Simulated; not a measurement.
# C3H7FGe: energies of removing a hydrogen, by script

Aim: energies of removing a hydrogen, for C3H7FGe, run from a script.

All numbers are computed with the Python package of the program. Level of theory: r2SCAN0/def2-TZVP.

## Step 1: The structure

Bond lengths: F1–C2 1.358 Å, C2–C3 1.337 Å, C3–C4 1.500 Å, C4–Ge5 1.950 Å, C2–H6 1.086 Å, C3–H7 1.086 Å, C4–H8 1.111 Å, C4–H9 1.110 Å, Ge5–H10 1.550 Å, Ge5–H11 1.550 Å, Ge5–H12 1.550 Å. Angles (14 of 18 angles, heavy atoms first): F1–C2–C3 120.1°, C2–C3–C4 121.7°, C3–C4–Ge5 110.6°, F1–C2–H6 119.2°, C3–C2–H6 120.8°, C2–C3–H7 119.3°, C4–C3–H7 119.0°, C3–C4–H8 110.3°, C3–C4–H9 109.3°, Ge5–C4–H8 109.7°, Ge5–C4–H9 108.3°, C4–Ge5–H10 109.3°, C4–Ge5–H11 109.4°, C4–Ge5–H12 109.6°.

Input file c3h7fge.xyz:

```xyz
12

F     3.04250    0.60190   -0.15710
C     1.80810    0.25280    0.28960
C     0.99710   -0.47470   -0.48470
C    -0.36520   -0.89720   -0.01980
Ge   -1.56930    0.63460    0.06180
H     1.49380    0.57080    1.27910
H     1.34270   -0.79630   -1.46280
H    -0.29920   -1.37520    0.98060
H    -0.78590   -1.63370   -0.73580
H    -2.97600    0.15890    0.50580
H    -1.66150    1.29070   -1.33940
H    -1.02720    1.66740    1.08260
```

## Step 2: The script

c3h7fge.py reads:

```python
'''X-H bond energies and deprotonation of C3H7FGe without relaxation.'''

from dataclasses import dataclass

import dft as az


@dataclass(frozen=True)
class RunConfig:
    basis_set: str = 'def2-TZVP'
    xc: str = 'R2SCAN0'


cfg = RunConfig()


def total_energy(molecule, charge=0, unpaired=0):
    calc = (
        molecule.calculation()
        .basis(gaussian=cfg.basis_set)
        .functional(cfg.xc)  # exchange and correlation
        .scf(lower_state_search='standard')
    )
    if charge:
        calc = calc.charge(charge)
    if unpaired:
        calc = calc.spin('collinear', total=unpaired)
    return calc.run().report['free_energy_ev']

def without(molecule, index):
    rest = az.Crystal.molecule()
    for i, site in enumerate(molecule.cartesian_sites):
        if i != index:
            rest = rest.atom(site.symbol, site.position_ang)
    return rest

molecule = az.Crystal.molecule_from_extxyz('c3h7fge.xyz')

whole = total_energy(molecule, 0)
hydrogen = total_energy(az.Crystal.molecule().atom('H', (0, 0, 0)), 0, 1)
print(f'E(molecule) = {whole:.5f} eV, E(H) = {hydrogen:.5f} eV')
for index in [5, 6, 8]:
    radical = total_energy(without(molecule, index), 0, 1)
    print(f'H{index}: homolysis {96.485332 * (radical + hydrogen - whole):.1f} kJ/mol')
    anion = total_energy(without(molecule, index), -1)
    print(f'H{index}: loss of a proton {96.485332 * (anion - whole):.1f} kJ/mol')
```

## Step 3: What the engine is handed

The engine receives this input (first run):

```yaml
crystal:
  periodic: [false, false, false]
  atoms:
    - { symbol: F, position_ang: [3.0425, 0.6019, -0.1571] }
    - { symbol: C, position_ang: [1.8081, 0.2528, 0.2896] }
    - { symbol: C, position_ang: [0.9971, -0.4747, -0.4847] }
    - { symbol: C, position_ang: [-0.3652, -0.8972, -0.0198] }
    - { symbol: Ge, position_ang: [-1.5693, 0.6346, 0.0618] }
    - { symbol: H, position_ang: [1.4938, 0.5708, 1.2791] }
    - { symbol: H, position_ang: [1.3427, -0.7963, -1.4628] }
    - { symbol: H, position_ang: [-0.2992, -1.3752, 0.9806] }
    - { symbol: H, position_ang: [-0.7859, -1.6337, -0.7358] }
    - { symbol: H, position_ang: [-2.976, 0.1589, 0.5058] }
    - { symbol: H, position_ang: [-1.6615, 1.2907, -1.3394] }
    - { symbol: H, position_ang: [-1.0272, 1.6674, 1.0826] }
basis:
  gaussian:
    orbitals: def2-TZVP
hamiltonian:
  xc: r2scan0
scf:
  lower_state_search: standard
```

## Step 4: Running it

On the command line:

```bash
> python c3h7fge.py
```

The log of the run:

```text
E(molecule) = -62456.92819 eV, E(H) = -13.60215 eV
H5: homolysis 482.9 kJ/mol
H5: loss of a proton 1680.0 kJ/mol
H6: homolysis 482.0 kJ/mol
H6: loss of a proton 1690.5 kJ/mol
H8: homolysis 454.8 kJ/mol
H8: loss of a proton 1677.6 kJ/mol
```

Wall time 84 s (1 thread of Intel Xeon 6975P-C (Granite Rapids), shared host); peak memory 0.77 GiB.

## Step 5: What changed from run to run

The engine's inputs for some of the other runs:

Run 4, against run 1:

```diff
@@ -9 +8,0 @@
-    - { symbol: H, position_ang: [1.4938, 0.5708, 1.2791] }
@@ -20,0 +20 @@
+total_charge: -1.0
```

Run 5, against run 1:

```diff
@@ -10 +9,0 @@
-    - { symbol: H, position_ang: [1.3427, -0.7963, -1.4628] }
@@ -20,0 +20,3 @@
+magnetization:
+  spin_polarized: true
+  initial_magnetization: 1.0
```

Run 6, against run 1:

```diff
@@ -10 +9,0 @@
-    - { symbol: H, position_ang: [1.3427, -0.7963, -1.4628] }
@@ -20,0 +20 @@
+total_charge: -1.0
```

## Step 6: What the script built

Run 8 starts from these 11 atoms:

```xyz
11

F     3.042    0.602   -0.157
C     1.808    0.253    0.290
C     0.997   -0.475   -0.485
C    -0.365   -0.897   -0.020
Ge   -1.569    0.635    0.062
H     1.494    0.571    1.279
H     1.343   -0.796   -1.463
H    -0.299   -1.375    0.981
H    -2.976    0.159    0.506
H    -1.661    1.291   -1.339
H    -1.027    1.667    1.083
```

Lines on the test bed's own set-up are left out of the output.

## Step 7: The engine's runs

The 8 runs, in the order started:

| run | system | unpaired or total moment | energy (eV) | <S²> | SCF cycles | CPU time (s) |
| --- | --- | --- | --- | --- | --- | --- |
| 1 | C3H7FGe | not set | -62456.9282 | 0.00 | 18 | 7.8 |
| 2 | H | 1 | -13.6022 | 0.75 | 8 | 0.13 |
| 3 | C3H6FGe | 1 | -62438.3215 | 0.80 | 25 | 17 |
| 4 | C3H6FGe, charge -1 | not set | -62439.5163 | 0.00 | 18 | 7.3 |
| 5 | C3H6FGe | 1 | -62438.3304 | 0.79 | 24 | 16 |
| 6 | C3H6FGe, charge -1 | not set | -62439.4077 | 0.00 | 19 | 7 |
| 7 | C3H6FGe | 1 | -62438.6124 | 0.76 | 30 | 21 |
| 8 | C3H6FGe, charge -1 | not set | -62439.5413 | 0.00 | 17 | 6.8 |

Totals carry meaning only in balanced differences at one level of theory.

## Step 8: What came out

| quantity | value |
| --- | --- |
| weakest bond to hydrogen among those tried (homolysis) | H8 (counted from 0), 454.8 kJ/mol |
| easiest loss of a proton among those tried | H8, 1677.6 kJ/mol |
| runs compared | 8 |

Atoms are numbered as in the script, from 0. The fragments aren't relaxed and zero-point energy is left out, so these aren't bond dissociation enthalpies. Losing a bare proton in the gas phase costs far more than homolysis, as charges must be parted. All 8 runs converged, in 8 to 30 cycles. Notes:
- The geometry is a force-field or estimated start, not a minimum of this method, and the basis set is short of its limit. All parts are taken at fixed geometry, without zero-point energy.
- Anions want diffuse functions, which this basis lacks.
